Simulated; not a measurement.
# TlBi (h-MgO (five-fold) type): maximally localised Wannier functions

Where do the localised orbitals of TlBi (h-MgO (five-fold) type) sit, how far are they spread, and how do the settings change that? The runs, in order: PBE, cation s and anion p, disentangled, 6×6×4; r2SCAN, anion s p, 6×6×4; r2SCAN, cation s and anion p, disentangled, 6×6×4 (level, trial orbitals, Wannier mesh).

Program: an electronic-structure code. Level of theory: plane waves, PAW. These are calculated values, not measurements.

1 further run of the same task is left out (it didn't finish).

## (1) Starting point

Symmetry: P6_3/mmc, No. 194, hexagonal system. Conventional cell: a = 5.364 Å, b = 5.364 Å, c = 6.309 Å, α = 90.00°, β = 90.00°, γ = 120.00°. Tl (site symmetry -6m2) is surrounded by 5 Bi at 3.10 to 3.15 Å. Bi (site symmetry -6m2) is surrounded by 5 Tl at 3.10 to 3.15 Å.

Structure file:

```xyz
4
Lattice="5.3640 0.0000 0.0000 -2.6820 4.6454 0.0000 0.0000 0.0000 6.3087" Properties=species:S:1:pos:R:3 pbc="T T T"
Tl    0.0000    3.0969    1.5772
Tl    2.6820    1.5485    4.7315
Bi    2.6820    1.5485    1.5772
Bi    0.0000    3.0969    4.7315
```

Cell and atoms come from an earlier r2SCAN relaxation. No run includes spin-orbit coupling, which matters for Bi, Tl.

## (2) PBE, cation s and anion p, disentangled, 6×6×4

Input file input.yaml:

```yaml
crystal:
  lattice:
    - [5.3640179671, 0.0, 0.0]
    - [-2.6820089836, 4.6453758259, 0.0]
    - [0.0, 0.0, 6.3087127154]
  atoms:
    - { symbol: Tl, position: [0.3333333333, 0.6666666667, 0.25] }
    - { symbol: Tl, position: [0.6666666667, 0.3333333333, 0.75] }
    - { symbol: Bi, position: [0.6666666667, 0.3333333333, 0.25] }
    - { symbol: Bi, position: [0.3333333333, 0.6666666667, 0.75] }
kpoints:
  mp_grid: { grid: [6, 6, 4] }
  band_path:
    path:
      - [[0.0, 0.0, 0.0], [0.5, 3.764482770527e-18, 0.0], [0.3333333333333, 0.3333333333333, 0.0], [0.0, 0.0, 0.0], [0.0, 0.0, 0.5], [0.5, 3.764482770527e-18, 0.5], [0.3333333333333, 0.3333333333333, 0.5], [0.0, 0.0, 0.5]]
      - [[0.5, 3.764482770527e-18, 0.5], [0.5, 3.764482770527e-18, 0.0]]
      - [[0.3333333333333, 0.3333333333333, 0.5], [0.3333333333333, 0.3333333333333, 0.0]]
    npoints: 10
hamiltonian:
  xc: pbe
scf:
  occupations: { method: fermi_dirac, width: 0.02 }
  n_extra_bands: 8
output:
  forces: false
  stress: false
  eigenvalues: true
  wannier:
    kmesh: [6, 6, 4]
    projections: [{ species: Tl, l: s, shell: 6 }, { species: Bi, l: p, shell: 6 }]
    minimise: true
    write_hr: true
    conv_tol: 1.0e-08
    max_iter: 3000
    disentanglement: { window: [-1.9, 20.1], frozen_window: [1.1, 8.9] }
  write_density: true
  write_potential: true
  elf: true
  volumetric_format: npy
```

On the command line:

```sh
> dft run input.yaml --threads 4 --pin off --max-ram 3686MiB --backend cpu --events-out ev --progress --plain --runs-dir out
```

Output:

```text
Warning: RAYON_NUM_THREADS=4 ignored (pool sized by the plan → 4); use --threads N
scf.n_extra_bands = 8 over 28 filled bands (N_el = 56.0): the run solves 36 bands
Engine: dft, x86_64-unknown-linux-gnu
Pseudopotentials: kind: paw
Pseudopotential: Tl, paw, valence charge 13, recommended cutoff 420 eV (normal), Tl.paw
Pseudopotential: Bi, paw, valence charge 15, recommended cutoff 420 eV (normal), Bi.paw
Functional definition: PBE
  parameter kappa = 0.804
  parameter beta = 0.06672455060314922
  exchange = pbe_x(kappa = kappa, mu = beta*pi^2/3)
  correlation = pbe_c(beta = beta)
Crystal: 4 atoms, lattice volume = 157.200 Å³
Basis set: ecut = 420 eV, 3039 PW (Γ)
Bands: 36, of which v1, the nominal top of the filled ones, is band 28 counted from 1 (27 counted from 0)
Symmetry: 24 space group operations
Space group: P63/mmc (ITA 194), of the structure as read, at distance tolerance 5.4e-5 Å
k-points: 21 of 144
Non-local potential: Tl, projectors of the file, l = 0: 2, l = 1: 2, l = 2: 2, l = 3: 1
Non-local potential: Bi, projectors of the file, l = 0: 2, l = 1: 2, l = 2: 2, l = 3: 2
PAW form: soft (Blöchl's): semilocal exchange-correlation on the pseudo side does not see the compensation charge
PAW one-centre angular grid: Tl, 590 points (default); XC on 64 Gauss nodes
PAW one-centre angular grid: Bi, 590 points (default); XC on 64 Gauss nodes
Initial density: superposition of atomic densities (neutral atoms: chi_scale 0, normalization atom), corrected by the library's trained network
Initial wavefunctions: pseudopotential atomic-orbital guess
Functional: x = pbe(κ = 0.804, μ = 0.2195149727645171), c = pbe(β = 0.06672455060314922)
SCF iter   1: F=—  HF=-47680.330324 eV  |F-HF|=—  |Δ(HF+E_count)|=         —  Δρ=1.35e-3  dr2=4.35e-3  ethr=1.77e-3  ⟨swp⟩=6.5  Hψ=3440  notcnv=0
preconditioner: auto → LDOS  [metal: Δε(μ)=0.039 eV  Ē_g=17.055 eV  σ=0.020 eV  W_gap=0.38  n_scr=22 (ndim 8)  ℏωp=22.2 eV  f_vac=0.139  D(μ)=3.41/eV (n_scr^D=20)  β→1.0]
SCF iter   2: F=—  HF=-47680.329186 eV  |F-HF|=—  |Δ(HF+E_count)|=   1.14e-3  Δρ=3.90e-4  dr2=2.26e-4  ethr=7.77e-6  ⟨swp⟩=2.3  Hψ=1585  notcnv=0  defer=47
SCF iter   3: F=—  HF=-47680.329281 eV  |F-HF|=—  |Δ(HF+E_count)|=   9.48e-5  Δρ=2.42e-4  dr2=1.08e-4  ethr=4.04e-7  ⟨swp⟩=2.0  Hψ=1094  notcnv=0  defer=47
SCF iter   4: F=—  HF=-47680.329241 eV  |F-HF|=—  |Δ(HF+E_count)|=   3.98e-5  Δρ=3.84e-5  dr2=3.18e-6  ethr=1.93e-7  ⟨swp⟩=2.0  Hψ=1080  notcnv=0  defer=47
SCF iter   5: F=—  HF=-47680.329228 eV  |F-HF|=—  |Δ(HF+E_count)|=   1.33e-5  Δρ=8.57e-6  dr2=6.38e-8  ethr=5.67e-9  ⟨swp⟩=2.4  Hψ=1290  notcnv=0  defer=47
SCF iter   6: F=-47680.329228 eV  HF=-47680.329228 eV  |F-HF|=2.35e-9  |Δ(HF+E_count)|=   2.96e-8  Δρ=2.47e-6  dr2=1.08e-8  ethr=1.14e-10  ⟨swp⟩=6.2  Hψ=2874  notcnv=0
SCF 1 converged in 6 iterations: F = -47680.329228 eV  dr2 = 1.08e-8
NSCF: frozen V_eff on 93 k-points
NSCF: frozen V_eff on 25 k-points
WARN: eigensolver did not converge in 5 slots of this pass, the one above among them; of largest residual over every band (k=17): 2 band(s) unlocked (lowest unlocked band 34, counted from 0; max residual 1.66e-5 eV among the unlocked bands, 1.66e-5 eV over every band); of lowest unlocked band (k=17): band 34
the Wannier pass solved 25 of the 144 points of its mesh, and has the states at the others by symmetry: states obtained by the crystal's operations at points that were solved too leave a residual of 3.37e-13 eV (read by the count's bands and the next), within 5.56e-6 eV
NSCF: frozen V_eff on 25 k-points
the Wannier pass solved 25 of the 144 points of its mesh, and has the states at the others by symmetry: states obtained by the crystal's operations at points that were solved too leave a residual of 3.37e-13 eV (read by the count's bands and the next), within 5.56e-6 eV
NSCF: frozen V_eff on 25 k-points
the Wannier pass solved 25 of the 144 points of its mesh, and has the states at the others by symmetry: states obtained by the crystal's operations at points that were solved too leave a residual of 1.51e-13 eV (read by the count's bands and the next), within 5.56e-6 eV
NSCF: frozen V_eff on 25 k-points
the Wannier pass solved 25 of the 144 points of its mesh, and has the states at the others by symmetry: states obtained by the crystal's operations at points that were solved too leave a residual of 3.98e-13 eV (read by the count's bands and the next), within 5.56e-6 eV
SCF converged after 6 iterations
Free energy (F): -47680.329228 eV
Harris-Foulkes:  -47680.329228 eV  (|F-HF|=2.35e-9)
Internal energy: -47680.325100 eV  (E = F + TS)
E sigma→0 (E₀):  -47680.327164 eV
Entropy (-TS):   -0.004128 eV (-1.032 meV/atom)
Fermi energy:    7.141689 eV
--- Per-component energies (eV) ---
  E_band       = -352.328303
  E_kinetic    = 1273.760945
  E_local      = -5935.572289  (includes V_loc(G=0)·N_el)
  E_nonlocal   = 1752.557721
  E_hartree    = 2124.617222
  E_xc         = -761.339362
  E_vxc        = -569.640893  (∫ρ·V_xc dr)
  E_paw        = -41658.021460  (= ΣΔE_a)
  E_vpaw       = -1122.661287  (= ΣTr[D̂ρ^β])
  E_aug_tail   = -0.000795  (compensation charges beyond the density's cutoff)
  E_ewald      = -4476.327082
  E_smearing   = -0.004128  (= −TS)
  E_closure    = -0.000000  (closes the sum)
  Σ components = -47680.329228   (vs F -47680.329228, Δ=0.00e0)
--- Band table (eV; the first three rows and the last of 21) ---
  k-point 0: bands = ["-15.4167", "-15.4116", "-15.3831", "-15.3831", "-15.3696", "-15.3696", "-15.3597", "-15.3597", "-15.3588", "-15.3588", "-4.7836", "-4.4843", "-4.1532", "-4.1532", "-4.1516", "-4.1516", "-4.1225", "-4.1225", "-4.1057", "-4.0591", "-4.0591", "-2.1711", "2.1859", "3.5372", "3.8178", "5.4647", "5.4647", "7.0161", "7.3344", "7.3344", "9.5554", "9.5554", "11.5368", "11.8305", "11.8305", "13.5269"]
  k-point 1: bands = ["-15.4138", "-15.4102", "-15.3815", "-15.3815", "-15.3724", "-15.3724", "-15.3586", "-15.3586", "-15.3584", "-15.3584", "-4.6892", "-4.2788", "-4.1691", "-4.1668", "-4.1668", "-4.1616", "-4.1616", "-4.1011", "-4.1011", "-4.0627", "-4.0627", "-2.6510", "1.8986", "3.0360", "5.0004", "5.7020", "5.7020", "7.0334", "7.0334", "8.4259", "9.6221", "9.6221", "11.1072", "11.1285", "11.1285", "11.9954"]
  k-point 2: bands = ["-15.4099", "-15.4099", "-15.3774", "-15.3774", "-15.3774", "-15.3774", "-15.3579", "-15.3579", "-15.3579", "-15.3579", "-4.4567", "-4.4567", "-4.1726", "-4.1726", "-4.1726", "-4.1726", "-4.0764", "-4.0764", "-4.0764", "-4.0764", "-3.5484", "-3.5484", "2.1621", "2.1621", "6.3265", "6.3265", "6.3265", "6.3265", "7.6785", "7.6785", "10.1572", "10.1572", "10.1572", "10.1572", "11.5937", "11.5937"]
  k-point 20: bands = ["-15.4087", "-15.4087", "-15.3768", "-15.3768", "-15.3758", "-15.3758", "-15.3606", "-15.3606", "-15.3602", "-15.3602", "-4.4341", "-4.4341", "-4.2317", "-4.2317", "-4.1211", "-4.1211", "-4.1043", "-4.1043", "-4.0871", "-4.0871", "-2.9523", "-2.9523", "0.4802", "0.4802", "4.8058", "4.8058", "8.0979", "8.0979", "9.4199", "9.4199", "9.6504", "9.6504", "10.4522", "10.4522", "12.5712", "12.5712"]
Wannier search: line search 1 of at most 3000: gauge-dependent spread (as the search counts it) 4.6440109 Å², largest recent change 1.4e-1 Å² and fall left 4.6e-4 Å² against conv_tol 1.0e-8 Å², 0 stops escaped
WARN: <dir> 104 periodic images of 96 elements of H(R) lie 4.88e-4 to 1.95e-3 Å beyond their element's nearest image, near the 9.77e-4 Å window within which an element is shared among its images; whether they share it moves the interpolated H(k) by 1.8e-3 eV (Frobenius norm, root mean square over the Brillouin zone); at the model's own mesh points H(k) does not change
```

Wall time 20 s (4 threads of Intel Xeon Platinum 8375C at 2.90GHz (Ice Lake), shared host); peak memory 1.1 GiB.

The eigensolver's warning concerns residuals under 0.0001 eV, too small to move the results.

wannier.win, as written (k points left out):

```
! dft wannier90 interface
! projections by site (counted from 0) and shell: 0 6S, 1 6S, 2 6P, 3 6P
! states of the run's bands (counted from 1): 1-52
num_bands = 52
num_wann  = 8
num_iter  = 2000
conv_tol = 1e-8
conv_window = 5
dis_win_min = -1.9
dis_win_max = 20.1
dis_froz_min = 1.1
dis_froz_max = 8.9
dis_num_iter = 10000
guiding_centres = true
shell_list = 2 1
write_hr = true

begin unit_cell_cart
Ang
  5.364017967120345  2.8867382827227022e-11  0.0
  -2.6820089835851726  4.645375825867947  0.0
  0.0  0.0  6.3087127154
end unit_cell_cart

begin atoms_frac
Tl  0.3333333333333333  0.6666666666666666  0.25
Tl  0.6666666666666666  0.3333333333333333  0.75
Bi  0.6666666666666666  0.3333333333333333  0.25
Bi  0.3333333333333333  0.6666666666666666  0.75
end atoms_frac

mp_grid = 6 6 4
```

The windows are typed on the program's own energy scale, on which the last band filled by count tops at 8.10 eV (the bands overlap, so it is not filled everywhere).

The head of wannier.spreads.toml:

```toml
omega_i_ang2 = 35.8705548665518
omega_d_ang2 = 0.634145308201897
omega_od_ang2 = 4.008892850916578
omega_total_ang2 = 40.513593025670275
least_projectability = 0.49276603162238775
b_vectors_match_mmn = true
n_iter = 44
converged = true
rejected_fitted_steps = 3
dis_converged = true
dis_n_iter = 39
dis_n_moved = 0
dis_level_miss = 0.006881394184921532
```

The functions (centres in Å, on-site energies from the highest level of the last filled band):

```csv
n,x,y,z,spread (Å²),on-site (eV),nearest atoms,distance (Å)
1,0.001,3.097,1.577,4.404,-4.704,Tl1,0.00
2,2.683,1.548,4.732,4.404,-4.704,Tl2,0.00
3,2.682,1.548,1.577,5.486,-2.216,Bi3,0.00
4,2.555,1.695,1.577,5.182,-2.249,Bi3,0.19
5,2.802,1.401,1.577,5.185,-2.248,Bi3,0.19
6,0.000,3.097,4.732,5.486,-2.216,Bi4,0.00
7,-0.127,2.950,4.732,5.182,-2.249,Bi4,0.19
8,0.120,3.245,4.732,5.185,-2.248,Bi4,0.19
```

The largest hoppings ⟨m, 0|H|n, R⟩, one of each Hermitian pair (signs follow the phases of the functions):

```csv
m,n,R,distance (Å),t (eV)
1,4,0 0 0,2.91,1.391
2,7,1 0 0,2.91,1.391
8,2,0 1 0,2.95,-1.329
1,5,0 1 0,2.95,1.329
6,1,0 0 1,3.15,-1.196
2,3,0 0 0,3.15,-1.196
1,6,0 0 0,3.15,1.196
2,3,0 0 1,3.15,1.196
5,1,1 0 0,3.07,-1.084
2,8,0 0 0,3.07,1.084
2,7,0 0 0,3.14,-0.909
4,1,1 0 0,3.14,-0.909
1,4,0 1 0,3.25,-0.481
7,2,0 1 0,3.25,-0.481
```

Interpolated bands at the corners of the path, eV from the highest level of the last filled band:

```csv
point,e1,e2,e3,e4,e5,e6,e7,e8
Γ,-5.91,-4.56,-4.28,-2.63,-2.63,-1.08,-0.76,-0.76
M,-6.93,-6.29,-3.60,-3.50,-2.55,-1.87,-1.37,0.49
K,-6.69,-6.69,-4.22,-3.09,-3.09,-1.96,0.39,0.39
Γ,-5.91,-4.56,-4.28,-2.63,-2.63,-1.08,-0.76,-0.76
A,-5.94,-5.94,-1.77,-1.77,-1.77,-1.77,-0.42,-0.42
L,-7.49,-7.49,-2.59,-2.59,-1.20,-1.20,0.47,0.47
H,-7.62,-7.62,-3.29,-3.29,0.00,0.00,1.32,1.32
A,-5.94,-5.94,-1.77,-1.77,-1.77,-1.77,-0.42,-0.42
L,-7.49,-7.49,-2.59,-2.59,-1.20,-1.20,0.47,0.47
M,-6.93,-6.29,-3.60,-3.50,-2.55,-1.87,-1.37,0.49
H,-7.62,-7.62,-3.29,-3.29,0.00,0.00,1.32,1.32
K,-6.69,-6.69,-4.22,-3.09,-3.09,-1.96,0.39,0.39
```

Along the path each interpolated band stays within 0.03, 0.03, 0.03, 0.10, 0.18, 0.18, 0.27, 0.42 eV of the nearest computed level, from the lowest band up; bands outside the frozen window needn't match, and between the mesh's points a coarse mesh lets the others stray too.

Density in a lattice plane of the grid's cell (edges 5.36 and 6.31 Å, at 0.333 of the third edge), which holds Tl and Bi.

Ten even steps from ' ' (0.03 e/Å³) to '@' (8.56 e/Å³):
```
                                        
                                        
                      ..::--::..        
                      ::==****==..      
                    ..--**@@@@++::      
                      ::==****==..      
                      ..::--::..        
                                        
                                        
                                        
                                        
                          ..            
                      ..::----::..      
                    ..--++####==::      
                    ..==##@@%%**--      
                    ..--++####==::      
                      ..::----::..      
                          ..            
                                        
                                        
```
Columns run along the first of these edges and rows up along the second, over one cell in 20 and 20 even steps from the bottom left corner. Atoms in the plane (fractional): Tl at (0.67, 0.75), Bi at (0.67, 0.25).

ELF in the same plane.

Ten even steps from '0' (0.01) to '9' (0.45):
```
22233222245666666532
34555443456788877653
56788755567875578765
67899876678620038866
68999976678500017866
67899876678620038866
56788755567875578765
34555443456788877653
22233222245666666532
11111111235677765432
21122112357888888753
33333334689999999975
54444446899986799997
65555557999832259998
65566557999626328999
65555557999832259998
54444446899986799997
33333334689999999975
21122112357888888753
11111111235677765432
```
Columns run along the first of these edges and rows up along the second, over one cell in 20 and 20 even steps from the bottom left corner. Atoms in the plane (fractional): Tl at (0.67, 0.75), Bi at (0.67, 0.25).

Both are smooth fields of the valence electrons: close to the nuclei they are not physical.

The highest ELF values outside the cores: 0.48 beside Bi, off the lines to its neighbours, 1.4 Å from Bi.

(Part 1 of 2 ends here.)
